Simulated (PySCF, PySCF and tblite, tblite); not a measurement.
# C₅H₅NO₂: telling isomers apart by computed NMR, part 3 of 4

PySCF and tblite. Atoms count from 0. The steps go on from the part before.

### Step 15. Couplings, isomer B, conformer 1: B3LYP/6-31G*+pcJ-1

What the job is given:

```
{"job": {"xc": "B3LYP", "basis": {"default": "6-31G*", "H": "pcJ-1"}, "nuclei": ["H", "F", "P", "Si", "B"], "kind": "j"}, "charge": 0, "multiplicity": 1}
C     -2.592738     0.609546     0.065593
O     -1.195908     0.867854     0.068978
C     -0.398800    -0.199370    -0.042792
O     -0.794514    -1.333618    -0.142615
C      1.025293     0.203186    -0.026063
C      1.986018    -0.719746    -0.124951
C      3.357918    -0.409129    -0.115430
N      4.478033    -0.164823    -0.108460
H     -2.859267    -0.042139     0.900303
H     -2.885088     0.122157    -0.866826
H     -3.080817     1.575597     0.162490
H      1.230491     1.258721     0.068396
H      1.724990    -1.767750    -0.218518
```

Log:

```text
coarse grid: 11768 points
cycle   1  E = -398.5804482398  dE =  1.381e+00  |g| = 9.788e-01  |ddm| = 3.795e+00
cycle   2  E = -397.9244204427  dE =  6.560e-01  |g| = 2.029e+00  |ddm| = 2.685e+00
cycle   3  E = -398.7485638842  dE = -8.241e-01  |g| = 3.475e-01  |ddm| = 2.067e+00
cycle   4  E = -398.7711922656  dE = -2.263e-02  |g| = 1.186e-01  |ddm| = 3.351e-01
cycle   5  E = -398.7737754630  dE = -2.583e-03  |g| = 2.589e-02  |ddm| = 1.025e-01
cycle   6  E = -398.7739276519  dE = -1.522e-04  |g| = 8.260e-03  |ddm| = 2.812e-02
cycle   7  E = -398.7739377400  dE = -1.009e-05  |g| = 4.693e-03  |ddm| = 8.845e-03
cycle   8  E = -398.7739422436  dE = -4.504e-06  |g| = 9.916e-04  |ddm| = 4.166e-03
final grid: 116312 points
cycle   9  E = -398.7085522656  dE = -2.509e-05  |g| = 6.407e-03  |ddm| = 2.270e-02
cycle  10  E = -398.7085379781  dE =  1.429e-05  |g| = 1.029e-02  |ddm| = 1.263e-02
cycle  11  E = -398.7085604531  dE = -2.248e-05  |g| = 2.998e-03  |ddm| = 9.574e-03
cycle  12  E = -398.7085623702  dE = -1.917e-06  |g| = 4.801e-04  |ddm| = 2.577e-03
cycle  13  E = -398.7085624138  dE = -4.355e-08  |g| = 1.355e-04  |ddm| = 4.438e-04
cycle  14  E = -398.7085624164  dE = -2.650e-09  |g| = 7.354e-05  |ddm| = 1.521e-04
cycle  15  E = -398.7085624174  dE = -9.591e-10  |g| = 2.800e-05  |ddm| = 6.959e-05
converged SCF energy = -398.7085624174

Indirect spin-spin couplings (Hz)
  i      j    bonds     total        FC       PSO       DSO        SD
  8 H    9 H    2    -13.650   -13.171     1.873    -2.352         -
  8 H   10 H    2    -11.188   -10.533     2.072    -2.726         -
  8 H   11 H    5     -0.206     0.151     0.822    -1.179         -
  8 H   12 H    6     -0.437    -0.246     0.410    -0.601         -
  9 H   10 H    2    -11.197   -10.543     2.071    -2.726         -
  9 H   11 H    5     -0.206     0.151     0.822    -1.178         -
  9 H   12 H    6     -0.437    -0.246     0.411    -0.602         -
 10 H   11 H    5     -0.191     0.001     0.532    -0.724         -
 10 H   12 H    6     -0.272     0.065     0.727    -1.064         -
 11 H   12 H    3     16.687    18.132     1.653    -3.098         -
```

It took 13 s on 1 thread of Arm Neoverse V2, shared host.

Key values: HOMO -8.11 eV, LUMO -2.58 eV; dipole 3.96 D.

### Step 16. Couplings, isomer B, conformer 2: B3LYP/6-31G*+pcJ-1

What the job is given:

```
{"job": {"xc": "B3LYP", "basis": {"default": "6-31G*", "H": "pcJ-1"}, "nuclei": ["H", "F", "P", "Si", "B"], "kind": "j"}, "charge": 0, "multiplicity": 1}
C     -2.417677     0.301096    -0.179020
O     -1.060267     0.033515     0.142920
C     -0.161945     0.363704    -0.794721
O     -0.452478     0.857695    -1.854523
C      1.227546     0.056137    -0.388188
C      1.545372    -0.489495     0.789099
C      2.873824    -0.774866     1.158471
N      3.950409    -1.012724     1.472361
H     -2.560263     1.367855    -0.362828
H     -3.002558    -0.021631     0.678181
H     -2.710461    -0.250755    -1.074450
H      1.978827     0.308698    -1.123264
H      0.785281    -0.738744     1.518235
```

Log:

```text
coarse grid: 11768 points
cycle   1  E = -398.5760158165  dE =  1.381e+00  |g| = 9.830e-01  |ddm| = 3.799e+00
cycle   2  E = -397.8881356406  dE =  6.879e-01  |g| = 2.061e+00  |ddm| = 2.600e+00
cycle   3  E = -398.7445248937  dE = -8.564e-01  |g| = 3.605e-01  |ddm| = 2.007e+00
cycle   4  E = -398.7690794156  dE = -2.455e-02  |g| = 1.220e-01  |ddm| = 3.594e-01
cycle   5  E = -398.7717312302  dE = -2.652e-03  |g| = 3.183e-02  |ddm| = 1.061e-01
cycle   6  E = -398.7719231461  dE = -1.919e-04  |g| = 1.494e-02  |ddm| = 3.409e-02
cycle   7  E = -398.7719688413  dE = -4.570e-05  |g| = 4.505e-03  |ddm| = 1.344e-02
cycle   8  E = -398.7719727369  dE = -3.896e-06  |g| = 1.408e-03  |ddm| = 4.360e-03
final grid: 116312 points
cycle   9  E = -398.7069386348  dE = -2.386e-05  |g| = 6.488e-03  |ddm| = 2.210e-02
cycle  10  E = -398.7069200920  dE =  1.854e-05  |g| = 1.102e-02  |ddm| = 1.347e-02
cycle  11  E = -398.7069473162  dE = -2.722e-05  |g| = 3.013e-03  |ddm| = 1.034e-02
cycle  12  E = -398.7069492574  dE = -1.941e-06  |g| = 5.080e-04  |ddm| = 2.546e-03
cycle  13  E = -398.7069493084  dE = -5.093e-08  |g| = 1.511e-04  |ddm| = 4.624e-04
cycle  14  E = -398.7069493130  dE = -4.598e-09  |g| = 6.164e-05  |ddm| = 1.582e-04
cycle  15  E = -398.7069493138  dE = -8.283e-10  |g| = 1.869e-05  |ddm| = 5.942e-05
converged SCF energy = -398.7069493138

Indirect spin-spin couplings (Hz)
  i      j    bonds     total        FC       PSO       DSO        SD
  8 H    9 H    2    -11.154   -10.505     2.055    -2.704         -
  8 H   10 H    2    -13.360   -12.886     1.861    -2.335         -
  8 H   11 H    5     -0.346     0.035     0.798    -1.179         -
  8 H   12 H    6     -0.416    -0.192     0.538    -0.762         -
  9 H   10 H    2    -11.163   -10.515     2.055    -2.703         -
  9 H   11 H    5     -0.169     0.312     1.023    -1.504         -
 10 H   11 H    5     -0.346     0.035     0.797    -1.178         -
 10 H   12 H    6     -0.417    -0.192     0.539    -0.764         -
 11 H   12 H    3     16.880    18.301     1.670    -3.092         -
```

Run time: 13 s. Hardware: 1 thread of Arm Neoverse V2, shared host.

Key values: HOMO -8.09 eV, LUMO -2.60 eV; dipole 3.77 D.

### Step 17. The ensemble, isomer B: properties at WP04/pcSseg-1 in tetrahydrofuran

What the job is given:

```
{"job": {"study": "conf", "smiles": "COC(=O)/C=C/C#N", "search": {"seed": 9039, "n_embed": 90, "ff_keep": 18, "window": 2.5, "nmax": 5, "temps": [250, 298.15, 350], "t_ref": 298.15, "order": 0.0005}, "level": {"nmr": {"xc": "WP04", "basis": "pcSseg-1", "solvent": "tetrahydrofuran"}, "sp": {"xc": "PBE0", "basis": "def2-SVP", "solvent": "tetrahydrofuran"}, "j": {"xc": "B3LYP", "basis": {"default": "6-31G*", "H": "pcJ-1"}, "nuclei": ["H", "F", "P", "Si", "B"]}}, "kind": "conf"}, "charge": 0, "multiplicity": 1}
C     -2.592738     0.609546     0.065593
O     -1.195908     0.867854     0.068978
C     -0.398800    -0.199370    -0.042792
O     -0.794514    -1.333618    -0.142615
C      1.025293     0.203186    -0.026063
C      1.986018    -0.719746    -0.124951
C      3.357918    -0.409129    -0.115430
N      4.478033    -0.164823    -0.108460
H     -2.859267    -0.042139     0.900303
H     -2.885088     0.122157    -0.866826
H     -3.080817     1.575597     0.162490
H      1.230491     1.258721     0.068396
H      1.724990    -1.767750    -0.218518
```

Log:

```text
conformer  sym    E(xTB)   E(DFT)   G(298.15 K)  weight  dipole/D
    1     Cs      0.000    0.000    0.000   0.7335    4.817
    2     Cs      0.999    0.678    0.600   0.2665    4.520

mean shielding (ppm) by class
class atoms           250 K   298.15 K      350 K
  0 C  0            116.958    116.975    116.989
  1 O  1              116.1    116.833    117.445
  2 C  2               -0.1     -0.026      0.035
  3 O  3             -80.99    -82.591     -83.93
  4 C  4             23.999     23.994     23.991
  5 C  5             55.598     55.587     55.578
  6 C  6             54.241     54.247     54.252
  7 N  7            -53.427    -53.498    -53.558
  8 H  8,9,10        27.881     27.882     27.884
  9 H  11            25.174     25.177      25.18
 10 H  12             25.38     25.383     25.386
```

The search (ETKDG and KDG, MMFF94s, GFN2-xTB) embedded 90 structures, kept 2 distinct ones after the force field and 2 after xTB; 2 were carried on (window 2.5 kcal/mol at the search's own energies). Energies: PBE0/def2-SVP in tetrahydrofuran with D3(BJ).

Conformer by conformer (298 K):

| no. | group | mirror pair | ΔE xTB | ΔE DFT | ΔG | weight (%) | μ (D) | C0–O1–C2–O3 (°) | O1–C2–C4–C5 (°) | A, B, C (GHz) |
| --- | --- | --- | --- | --- | --- | --- | --- | --- | --- | --- |
| 1 | Cs | no | 0.00 | 0.00 | 0.00 | 73.3 | 4.82 | 0 | 180 | 9.07, 0.85, 0.78 |
| 2 | Cs | no | 1.00 | 0.68 | 0.60 | 26.7 | 4.52 | 0 | 0 | 6.60, 0.94, 0.82 |

Energies in kcal/mol. ΔG holds xTB vibrations and rotation, symmetry numbers and mirror pairs.

Weights (%) by temperature:

| no. | 250 K | 298 K | 350 K |
| --- | --- | --- | --- |
| 1 | 77.4 | 73.3 | 69.9 |
| 2 | 22.6 | 26.7 | 30.1 |

Other ways of weighting, at the same temperature:

| scheme | 1 | 2 | mean μ (D) |
| --- | --- | --- | --- |
| DFT free energy | 73 | 27 | 4.74 |
| DFT energy, symmetry counted | 76 | 24 | 4.75 |
| DFT energy alone | 76 | 24 | 4.75 |
| xTB energy, symmetry counted | 84 | 16 | 4.77 |
| xTB free energy | 83 | 17 | 4.76 |
| lowest conformer only | 100 | 0 | 4.82 |
| equal weights | 50 | 50 | 4.67 |
| conformers found from three starts alone | 100 | 0 | 4.82 |

Shifts against references run at the same level (¹H TMS 31.98, ¹³C TMS 175.8 ppm of shielding), by class of atoms, at 298 K:

| atoms | environment | no. 1 | no. 2 | average |
| --- | --- | --- | --- | --- |
| C2 | ester carbonyl carbon | 176.3 | 174.5 | 175.8 |
| C4 | α carbon of a C=C–C=O unit | 151.8 | 151.9 | 151.8 |
| C6 | nitrile carbon | 121.6 | 121.4 | 121.5 |
| C5 | β carbon of a C=C–C=O unit | 120.1 | 120.4 | 120.2 |
| C0 | methyl carbon bonded to O | 58.9 | 58.5 | 58.8 |
| H11 | hydrogen on an α carbon of a C=C–C=O unit | 6.82 | 6.75 | 6.80 |
| H12 | hydrogen on a β carbon of a C=C–C=O unit | 6.62 | 6.53 | 6.60 |
| H8, H9, H10 | hydrogen on a methyl carbon bonded to O | 4.11 | 4.07 | 4.10 |
| O3 | ester carbonyl oxygen | -72.1 (σ) | -111.3 (σ) | -82.6 (σ) |
| O1 | ester alkoxy oxygen | 112.1 (σ) | 130.0 (σ) | 116.8 (σ) |
| N7 | nitrile nitrogen | -53.0 (σ) | -54.8 (σ) | -53.5 (σ) |

Couplings (Hz, B3LYP/6-31G*+pcJ-1; one pair named for each class), from conformers that hold 100 % of the weight:

| pair | bonds | no. 1 | no. 2 | average |
| --- | --- | --- | --- | --- |
| H8–H9 | 2 | -12.0 | -11.9 | -12.0 |
| H11–H12 | 3 | 16.7 | 16.9 | 16.7 |

Effective distances for nuclear Overhauser effects, ⟨r⁻⁶⟩^(−1/6) over all pairs of two classes (Å): H11···H12 3.08.

### Step 18. Shieldings, isomer B, conformer 1: wB97X-D/pcSseg-1 in tetrahydrofuran

What the job is given:

```
{"job": {"xc": "wB97X-D", "basis": "pcSseg-1", "solvent": "tetrahydrofuran", "kind": "nmr", "pop": false}, "charge": 0, "multiplicity": 1}
C     -2.602248     0.597518     0.064305
O     -1.203376     0.885170     0.070359
C     -0.396014    -0.171256    -0.039800
O     -0.784705    -1.307764    -0.139965
C      1.033064     0.225318    -0.023682
C      1.981480    -0.714478    -0.124478
C      3.368508    -0.431589    -0.118133
N      4.496206    -0.200187    -0.112602
H     -2.852850    -0.058692     0.902347
H     -2.879187     0.106287    -0.872568
H     -3.121651     1.550105     0.160569
H      1.257832     1.280670     0.070978
H      1.698553    -1.760615    -0.217227
```

Log:

```text
coarse grid: 11768 points
cycle   1  E = -398.2650479650  dE =  1.516e+00  |g| = 1.015e+00  |ddm| = 3.373e+00
cycle   2  E = -398.1142227997  dE =  1.508e-01  |g| = 1.408e+00  |ddm| = 1.705e+00
cycle   3  E = -398.4695769924  dE = -3.554e-01  |g| = 1.187e-01  |ddm| = 1.011e+00
cycle   4  E = -398.4713137930  dE = -1.737e-03  |g| = 7.426e-02  |ddm| = 1.048e-01
cycle   5  E = -398.4722750099  dE = -9.612e-04  |g| = 9.477e-03  |ddm| = 4.843e-02
cycle   6  E = -398.4722997554  dE = -2.475e-05  |g| = 3.879e-03  |ddm| = 1.460e-02
cycle   7  E = -398.4723037504  dE = -3.995e-06  |g| = 1.391e-03  |ddm| = 4.705e-03
final grid: 116312 points
cycle   8  E = -398.5408618786  dE = -1.497e-04  |g| = 4.145e-03  |ddm| = 3.613e-02
cycle   9  E = -398.5408637150  dE = -1.836e-06  |g| = 3.599e-03  |ddm| = 6.296e-03
cycle  10  E = -398.5408660369  dE = -2.322e-06  |g| = 1.156e-03  |ddm| = 2.471e-03
cycle  11  E = -398.5408662802  dE = -2.433e-07  |g| = 4.314e-04  |ddm| = 1.177e-03
cycle  12  E = -398.5408663267  dE = -4.652e-08  |g| = 8.671e-05  |ddm| = 3.639e-04
cycle  13  E = -398.5408663288  dE = -2.129e-09  |g| = 4.919e-05  |ddm| = 1.295e-04
cycle  14  E = -398.5408663295  dE = -7.285e-10  |g| = 1.068e-05  |ddm| = 6.936e-05
converged SCF energy = -398.5408663295

GIAO shielding tensors (ppm)
atom      isotropic    diamagn.    paramagn.     s11        s22        s33       span
  0 C      130.021     243.290    -113.269    100.167    113.044    176.853     76.687
  1 O      134.592     402.093    -267.501    -51.978    222.752    233.003    284.981
  2 C       12.141     250.806    -238.664    -81.605     46.558     71.471    153.075
  3 O      -63.936     405.125    -469.061   -318.620   -215.288    342.100    660.720
  4 C       33.761     254.833    -221.072    -92.288     51.470    142.102    234.389
  5 C       63.018     253.700    -190.682    -57.335     80.414    165.974    223.309
  6 C       61.560     257.750    -196.190    -58.264    -53.149    296.093    354.357
  7 N      -47.028     340.530    -387.557   -187.060   -184.841    230.818    417.878
  8 H       27.574      28.326      -0.752     24.044     25.474     33.203      9.160
  9 H       27.574      28.256      -0.682     24.044     25.473     33.203      9.159
 10 H       27.563      27.274       0.290     23.885     26.061     32.744      8.859
 11 H       24.674      31.733      -7.059     21.553     22.783     29.685      8.132
 12 H       24.813      29.045      -4.232     21.774     24.428     28.238      6.463
```

Wall time 17 s (1 thread of Arm Neoverse V2, shared host).

In short: HOMO -10.44 eV, LUMO -0.89 eV; dipole 5.15 D.

### Step 19. Single-point energy, isomer B, conformer 1: OPBE/pcseg-1 in tetrahydrofuran

The job, as its differences from that of step 18:

```diff
@@ -1,2 +1,2 @@
-{"job": {"xc": "wB97X-D", "basis": "pcSseg-1", "solvent": "tetrahydrofuran", "kind": "nmr", "pop": false}, "charge": 0, "multiplicity": 1}
+{"job": {"xc": "OPBE", "basis": "pcseg-1", "solvent": "tetrahydrofuran", "kind": "sp"}, "charge": 0, "multiplicity": 1}
 C     -2.602248     0.597518     0.064305
```

Log:

```text
coarse grid: 11768 points
cycle   1  E = -398.2421645355  dE =  1.148e+00  |g| = 8.464e-01  |ddm| = 3.967e+00
cycle   2  E = -397.5445331414  dE =  6.976e-01  |g| = 1.988e+00  |ddm| = 2.646e+00
cycle   3  E = -398.3475224656  dE = -8.030e-01  |g| = 4.184e-01  |ddm| = 2.143e+00
cycle   4  E = -398.3823117888  dE = -3.479e-02  |g| = 1.315e-01  |ddm| = 4.151e-01
cycle   5  E = -398.3854178780  dE = -3.106e-03  |g| = 3.804e-02  |ddm| = 1.278e-01
cycle   6  E = -398.3857453708  dE = -3.275e-04  |g| = 1.175e-02  |ddm| = 4.220e-02
cycle   7  E = -398.3857674535  dE = -2.208e-05  |g| = 6.509e-03  |ddm| = 1.374e-02
cycle   8  E = -398.3857761254  dE = -8.672e-06  |g| = 2.061e-03  |ddm| = 6.559e-03
final grid: 116312 points
cycle   9  E = -398.4442436104  dE =  1.241e-05  |g| = 2.977e-02  |ddm| = 6.431e-02
cycle  10  E = -398.4436582254  dE =  5.854e-04  |g| = 6.187e-02  |ddm| = 7.313e-02
cycle  11  E = -398.4443965698  dE = -7.383e-04  |g| = 9.285e-03  |ddm| = 5.234e-02
cycle  12  E = -398.4444152492  dE = -1.868e-05  |g| = 1.465e-03  |ddm| = 7.781e-03
cycle  13  E = -398.4444157240  dE = -4.747e-07  |g| = 2.624e-04  |ddm| = 1.324e-03
cycle  14  E = -398.4444157318  dE = -7.857e-09  |g| = 1.933e-04  |ddm| = 3.176e-04
cycle  15  E = -398.4444157394  dE = -7.553e-09  |g| = 2.886e-05  |ddm| = 1.812e-04
cycle  16  E = -398.4444157396  dE = -1.722e-10  |g| = 4.531e-06  |ddm| = 2.625e-05
converged SCF energy = -398.4444157396
```

Wall time 5.6 s (1 thread of Arm Neoverse V2, shared host).

Key values: HOMO -6.97 eV, LUMO -3.45 eV; dipole 5.14 D.

### Step 20. Shieldings, isomer B, conformer 2: wB97X-D/pcSseg-1 in tetrahydrofuran

What the job is given:

```
{"job": {"xc": "wB97X-D", "basis": "pcSseg-1", "solvent": "tetrahydrofuran", "kind": "nmr", "pop": false}, "charge": 0, "multiplicity": 1}
C     -2.422596     0.302195    -0.180403
O     -1.059018     0.031775     0.147294
C     -0.165820     0.362905    -0.792117
O     -0.463120     0.855979    -1.849272
C      1.229743     0.057740    -0.392166
C      1.550860    -0.489248     0.786979
C      2.884777    -0.779930     1.167399
N      3.967162    -1.017215     1.479240
H     -2.559002     1.371678    -0.362389
H     -3.021429    -0.017008     0.671708
H     -2.709610    -0.253762    -1.077097
H      1.980003     0.312576    -1.131710
H      0.783661    -0.737198     1.514804
```

Log:

```text
coarse grid: 11768 points
cycle   1  E = -398.2606883177  dE =  1.515e+00  |g| = 1.015e+00  |ddm| = 3.375e+00
cycle   2  E = -398.1059298489  dE =  1.548e-01  |g| = 1.415e+00  |ddm| = 1.709e+00
cycle   3  E = -398.4652830628  dE = -3.594e-01  |g| = 1.239e-01  |ddm| = 1.020e+00
cycle   4  E = -398.4672222673  dE = -1.939e-03  |g| = 7.541e-02  |ddm| = 1.106e-01
cycle   5  E = -398.4682219763  dE = -9.997e-04  |g| = 9.680e-03  |ddm| = 5.352e-02
cycle   6  E = -398.4682479080  dE = -2.593e-05  |g| = 3.748e-03  |ddm| = 1.483e-02
cycle   7  E = -398.4682519239  dE = -4.016e-06  |g| = 1.192e-03  |ddm| = 4.982e-03
final grid: 116312 points
cycle   8  E = -398.5397119635  dE = -1.269e-04  |g| = 4.733e-03  |ddm| = 3.602e-02
cycle   9  E = -398.5397118771  dE =  8.642e-08  |g| = 5.272e-03  |ddm| = 7.516e-03
cycle  10  E = -398.5397170444  dE = -5.167e-06  |g| = 1.040e-03  |ddm| = 3.446e-03
cycle  11  E = -398.5397172624  dE = -2.180e-07  |g| = 3.701e-04  |ddm| = 1.158e-03
cycle  12  E = -398.5397173006  dE = -3.825e-08  |g| = 6.410e-05  |ddm| = 3.812e-04
cycle  13  E = -398.5397173022  dE = -1.584e-09  |g| = 5.304e-05  |ddm| = 1.208e-04
cycle  14  E = -398.5397173030  dE = -7.542e-10  |g| = 1.052e-05  |ddm| = 6.720e-05
converged SCF energy = -398.5397173030

GIAO shielding tensors (ppm)
atom      isotropic    diamagn.    paramagn.     s11        s22        s33       span
  0 C      130.397     242.763    -112.367     99.911    114.132    177.146     77.235
  1 O      152.209     403.701    -251.492    -46.393    247.166    255.854    302.247
  2 C       14.375     250.805    -236.430    -81.602     48.659     76.067    157.669
  3 O     -101.963     403.857    -505.820   -385.887   -233.994    313.994    699.881
  4 C       33.009     254.095    -221.087    -91.111     53.158    136.978    228.089
  5 C       63.422     253.920    -190.499    -58.447     84.283    164.429    222.877
  6 C       61.840     257.747    -195.907    -57.496    -53.464    296.480    353.976
  7 N      -48.345     340.568    -388.913   -186.282   -185.675    226.921    413.203
  8 H       27.623      28.195      -0.572     24.073     25.368     33.429      9.356
  9 H       27.574      27.875      -0.301     23.748     26.160     32.814      9.066
 10 H       27.622      28.188      -0.566     24.071     25.365     33.431      9.361
 11 H       24.775      29.908      -5.133     22.008     22.917     29.399      7.391
 12 H       24.959      30.206      -5.247     21.402     24.628     28.847      7.445
```

It took 17 s on 1 thread of Arm Neoverse V2, shared host.

Key values: HOMO -10.46 eV, LUMO -0.89 eV; dipole 4.83 D.

### Step 21. Single-point energy, isomer B, conformer 2: OPBE/pcseg-1 in tetrahydrofuran

The job, as its differences from that of step 20:

```diff
@@ -1,2 +1,2 @@
-{"job": {"xc": "wB97X-D", "basis": "pcSseg-1", "solvent": "tetrahydrofuran", "kind": "nmr", "pop": false}, "charge": 0, "multiplicity": 1}
+{"job": {"xc": "OPBE", "basis": "pcseg-1", "solvent": "tetrahydrofuran", "kind": "sp"}, "charge": 0, "multiplicity": 1}
 C     -2.422596     0.302195    -0.180403
```

Log:

```text
coarse grid: 11768 points
cycle   1  E = -398.2406131874  dE =  1.145e+00  |g| = 8.466e-01  |ddm| = 3.974e+00
cycle   2  E = -397.5449532893  dE =  6.957e-01  |g| = 1.983e+00  |ddm| = 2.725e+00
cycle   3  E = -398.3456394758  dE = -8.007e-01  |g| = 4.181e-01  |ddm| = 2.207e+00
cycle   4  E = -398.3809741115  dE = -3.533e-02  |g| = 1.302e-01  |ddm| = 4.410e-01
cycle   5  E = -398.3839564873  dE = -2.982e-03  |g| = 4.128e-02  |ddm| = 1.282e-01
cycle   6  E = -398.3842584187  dE = -3.019e-04  |g| = 2.138e-02  |ddm| = 4.708e-02
cycle   7  E = -398.3843447602  dE = -8.634e-05  |g| = 8.141e-03  |ddm| = 2.079e-02
cycle   8  E = -398.3843587977  dE = -1.404e-05  |g| = 1.656e-03  |ddm| = 7.318e-03
cycle   9  E = -398.3843594178  dE = -6.201e-07  |g| = 6.804e-04  |ddm| = 2.177e-03
final grid: 116312 points
cycle  10  E = -398.4429440387  dE =  1.562e-06  |g| = 2.853e-02  |ddm| = 6.172e-02
cycle  11  E = -398.4424483898  dE =  4.956e-04  |g| = 5.791e-02  |ddm| = 7.049e-02
cycle  12  E = -398.4430900328  dE = -6.416e-04  |g| = 7.304e-03  |ddm| = 5.016e-02
cycle  13  E = -398.4431004268  dE = -1.039e-05  |g| = 1.174e-03  |ddm| = 6.218e-03
cycle  14  E = -398.4431007126  dE = -2.858e-07  |g| = 2.797e-04  |ddm| = 1.180e-03
cycle  15  E = -398.4431007236  dE = -1.100e-08  |g| = 1.866e-04  |ddm| = 3.451e-04
cycle  16  E = -398.4431007314  dE = -7.796e-09  |g| = 2.446e-05  |ddm| = 1.669e-04
cycle  17  E = -398.4431007315  dE = -1.343e-10  |g| = 4.508e-06  |ddm| = 2.217e-05
converged SCF energy = -398.4431007315
```

Run time: 5.6 s. Hardware: 1 thread of Arm Neoverse V2, shared host.

This run: HOMO -6.96 eV, LUMO -3.45 eV; dipole 4.76 D.

[end of part 3 of 4]
